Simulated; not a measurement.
# CH5AlF2Si: two geometries relaxed, part 2 of 2

Aim: relax the geometries before and after the rotation by 120° about the Al2–Si4 bond, and see whether they are two minima and how far apart in energy. SMILES of the start: [CH3][Al]([F])[SiH2]F.

RHF/cc-pVDZ.

## 4. The log goes on: end point B relaxed

The log, continued:

```text
relax step  29: F+E_penalty+E_count = -20970.31562728 eV  Δ(F+E_penalty+E_count) = -2.057e-3 eV  max|allowed force component| = 1.150e-1 eV/Å  Δτ_max = 0.0413 Å  (37 SCF iters, accepted)
relax step  30: F+E_penalty+E_count = -20970.31785746 eV  Δ(F+E_penalty+E_count) = -2.230e-3 eV  max|allowed force component| = 9.582e-2 eV/Å  Δτ_max = 0.0683 Å  (36 SCF iters, accepted)
relax step  31: F+E_penalty+E_count = -20970.31934282 eV  Δ(F+E_penalty+E_count) = -1.485e-3 eV  max|allowed force component| = 9.074e-2 eV/Å  Δτ_max = 0.0976 Å  (36 SCF iters, accepted)
[...]
mean field evaluation 288: about -20970.3200 eV, gradient 7.3e-6 eV
mean field -20970.31996070 eV, -770.6450443623 hartree, gradient 3.9e-6 eV, S^2 0.000000; 0 other end points of the search recorded, 0 dependent functions left out
the calculation of the forces begins
reference -20970.31996070 eV, -770.6450443623 hartree; 28, 28 occupied and 75, 75 virtual orbitals, 1095 factors
relax step  32: F+E_penalty+E_count = -20970.31996070 eV  Δ(F+E_penalty+E_count) = -6.179e-4 eV  max|allowed force component| = 1.095e-1 eV/Å  Δτ_max = 0.0577 Å  (36 SCF iters, accepted)
these checks for a lower state are left out or cut short: starts, cluster_reference, orbital_swaps, neighbouring_geometries, increment
1095 factors; integrals over basis functions are off by at most 4.3e-4 eV
mean field -20970.32053168 eV, -770.6450653453 hartree, gradient 4.0e-6 eV, S^2 0.000000; 0 other end points of the search recorded, 0 dependent functions left out
the calculation of the forces begins
reference -20970.32053168 eV, -770.6450653453 hartree; 28, 28 occupied and 75, 75 virtual orbitals, 1095 factors
relax step  33: F+E_penalty+E_count = -20970.32053168 eV  Δ(F+E_penalty+E_count) = -5.710e-4 eV  max|allowed force component| = 7.682e-2 eV/Å  Δτ_max = 0.0162 Å  (37 SCF iters, accepted)
these checks for a lower state are left out or cut short: starts, cluster_reference, orbital_swaps, neighbouring_geometries, increment
1095 factors; integrals over basis functions are off by at most 4.5e-4 eV
mean field -20970.32126338 eV, -770.6450922349 hartree, gradient 3.9e-6 eV, S^2 0.000000; 0 other end points of the search recorded, 0 dependent functions left out
the calculation of the forces begins
reference -20970.32126338 eV, -770.6450922349 hartree; 28, 28 occupied and 75, 75 virtual orbitals, 1095 factors
relax step  34: F+E_penalty+E_count = -20970.32126338 eV  Δ(F+E_penalty+E_count) = -7.317e-4 eV  max|allowed force component| = 2.324e-2 eV/Å  Δτ_max = 0.0466 Å  (37 SCF iters, accepted)
these checks for a lower state are left out or cut short: starts, cluster_reference, orbital_swaps, neighbouring_geometries, increment
1095 factors; integrals over basis functions are off by at most 4.7e-4 eV
mean field -20970.32149153 eV, -770.6451006192 hartree, gradient 3.9e-6 eV, S^2 0.000000; 0 other end points of the search recorded, 0 dependent functions left out
the calculation of the forces begins
reference -20970.32149153 eV, -770.6451006192 hartree; 28, 28 occupied and 75, 75 virtual orbitals, 1095 factors
relax step  35: F+E_penalty+E_count = -20970.32149153 eV  Δ(F+E_penalty+E_count) = -2.281e-4 eV  max|allowed force component| = 3.749e-2 eV/Å  Δτ_max = 0.0451 Å  (36 SCF iters, accepted)
these checks for a lower state are left out or cut short: starts, cluster_reference, orbital_swaps, neighbouring_geometries, increment
1095 factors; integrals over basis functions are off by at most 4.8e-4 eV
mean field evaluation 320: about -20970.1869 eV, gradient 8.0e-3 eV
mean field -20970.32162435 eV, -770.6451055004 hartree, gradient 3.9e-6 eV, S^2 0.000000; 0 other end points of the search recorded, 0 dependent functions left out
the calculation of the forces begins
reference -20970.32162435 eV, -770.6451055004 hartree; 28, 28 occupied and 75, 75 virtual orbitals, 1095 factors
relax step  36: F+E_penalty+E_count = -20970.32162435 eV  Δ(F+E_penalty+E_count) = -1.328e-4 eV  max|allowed force component| = 3.592e-2 eV/Å  Δτ_max = 0.0298 Å  (36 SCF iters, accepted)
these checks for a lower state are left out or cut short: starts, cluster_reference, orbital_swaps, neighbouring_geometries, increment
1095 factors; integrals over basis functions are off by at most 4.8e-4 eV
mean field -20970.32168239 eV, -770.6451076334 hartree, gradient 4.0e-6 eV, S^2 0.000000; 0 other end points of the search recorded, 0 dependent functions left out
the calculation of the forces begins
reference -20970.32168239 eV, -770.6451076334 hartree; 28, 28 occupied and 75, 75 virtual orbitals, 1095 factors
relax step  37: F+E_penalty+E_count = -20970.32168239 eV  Δ(F+E_penalty+E_count) = -5.804e-5 eV  max|allowed force component| = 2.720e-2 eV/Å  Δτ_max = 0.0072 Å  (37 SCF iters, accepted)
these checks for a lower state are left out or cut short: starts, cluster_reference, orbital_swaps, neighbouring_geometries, increment
1095 factors; integrals over basis functions are off by at most 4.9e-4 eV
mean field -20970.32172916 eV, -770.6451093519 hartree, gradient 4.0e-6 eV, S^2 0.000000; 0 other end points of the search recorded, 0 dependent functions left out
the calculation of the forces begins
reference -20970.32172916 eV, -770.6451093519 hartree; 28, 28 occupied and 75, 75 virtual orbitals, 1095 factors
relax step  38: F+E_penalty+E_count = -20970.32172916 eV  Δ(F+E_penalty+E_count) = -4.676e-5 eV  max|allowed force component| = 6.398e-3 eV/Å  Δτ_max = 0.0164 Å  (38 SCF iters, accepted)
1095 factors; integrals over basis functions are off by at most 4.9e-4 eV
mean field evaluation 352: about -20970.3217 eV, gradient 1.4e-4 eV
mean field -20970.32172916 eV, -770.6451093519 hartree, gradient 4.0e-6 eV, S^2 0.000000; 1 other end points of the search recorded, 0 dependent functions left out
the calculation of the forces begins
reference -20970.32172916 eV, -770.6451093519 hartree; 28, 28 occupied and 75, 75 virtual orbitals, 1095 factors
Total energy: -20970.32172916 eV, -770.6451093519 hartree
Atom 0 at    -0.855674    -1.706587     0.460281 Å, force    -0.006397    -0.004855     0.001864 eV/Å
Atom 1 at     0.630172    -0.518414    -0.004513 Å, force    -0.002786     0.001619    -0.000181 eV/Å
Atom 2 at     2.152024    -1.213304    -0.227441 Å, force     0.004051    -0.002227    -0.000443 eV/Å
Atom 3 at     0.625271     1.939167    -0.325230 Å, force    -0.000655     0.000449     0.004928 eV/Å
Atom 4 at    -0.912808     2.481193    -0.068427 Å, force    -0.000453     0.000550     0.000174 eV/Å
Atom 5 at    -0.970551    -2.494253    -0.292527 Å, force     0.001059     0.003214     0.002200 eV/Å
Atom 6 at    -0.662399    -2.205989     1.416472 Å, force     0.000532     0.002278    -0.003650 eV/Å
Atom 7 at    -1.805940    -1.171867     0.543322 Å, force     0.003557    -0.001750    -0.000041 eV/Å
Atom 8 at     1.497827     2.665897     0.633502 Å, force    -0.001308    -0.000327    -0.003836 eV/Å
Atom 9 at     1.000388     2.361216    -1.699659 Å, force     0.002401     0.001048    -0.001015 eV/Å
Dipole moment:    -0.110697    -0.162440     0.041912 e Å
```

It took 42 s on 1 thread of AMD EPYC 9R45 (Zen 5), shared host; peak memory 0.23 GiB.

Step by step, one in 2:

```csv
step,energy from step 1 (eV),largest force component (eV/Å)
1,0.0000,2.8655
3,-0.5403,0.8940
5,-0.5864,0.0618
7,-0.5879,0.0152
9,-0.5889,0.0530
11,-0.5904,0.1891
13,-0.5922,0.0606
15,-0.5944,0.1043
17,-0.5971,0.1425
19x,-0.5980,0.2537
21,-0.6033,0.1759
23,-0.6084,0.1531
25,-0.6124,0.2500
27,-0.6198,0.1101
29,-0.6232,0.1150
31,-0.6270,0.0907
33,-0.6282,0.0768
35,-0.6291,0.0375
37,-0.6293,0.0272
38,-0.6293,0.0064
```

Step 1 is the start. 1 step was tried and not accepted (marked x).

After: Bond lengths: C1–Al2 1.958 Å, Al2–F3 1.688 Å, Al2–Si4 2.478 Å, Si4–F5 1.651 Å, C1–H6 1.096 Å, C1–H7 1.096 Å, C1–H8 1.094 Å, Si4–H9 1.486 Å, Si4–H10 1.486 Å. Angles (14 of 15 angles, heavy atoms first): C1–Al2–F3 117.8°, C1–Al2–Si4 129.1°, F3–Al2–Si4 113.1°, Al2–Si4–F5 107.9°, Al2–C1–H6 110.6°, Al2–C1–H7 110.5°, Al2–C1–H8 112.4°, Al2–Si4–H9 113.6°, Al2–Si4–H10 113.6°, F5–Si4–H9 106.6°, F5–Si4–H10 106.6°, H6–C1–H7 106.9°, H6–C1–H8 108.2°, H7–C1–H8 108.0°.

## 5. Summary of results

The summary covers parts 1 to 2.

| quantity | value |
| --- | --- |
| end A | 6 moves, 0.575 eV lower |
| end B | 36 moves, 0.629 eV lower |
| largest difference between the ends | 0.04 Å |
| end B relative to end A | -0.000 eV |

**Reading.** The two relaxations end at one structure, within 0.04 Å: no second minimum was found from this start, which doesn't rule one out.
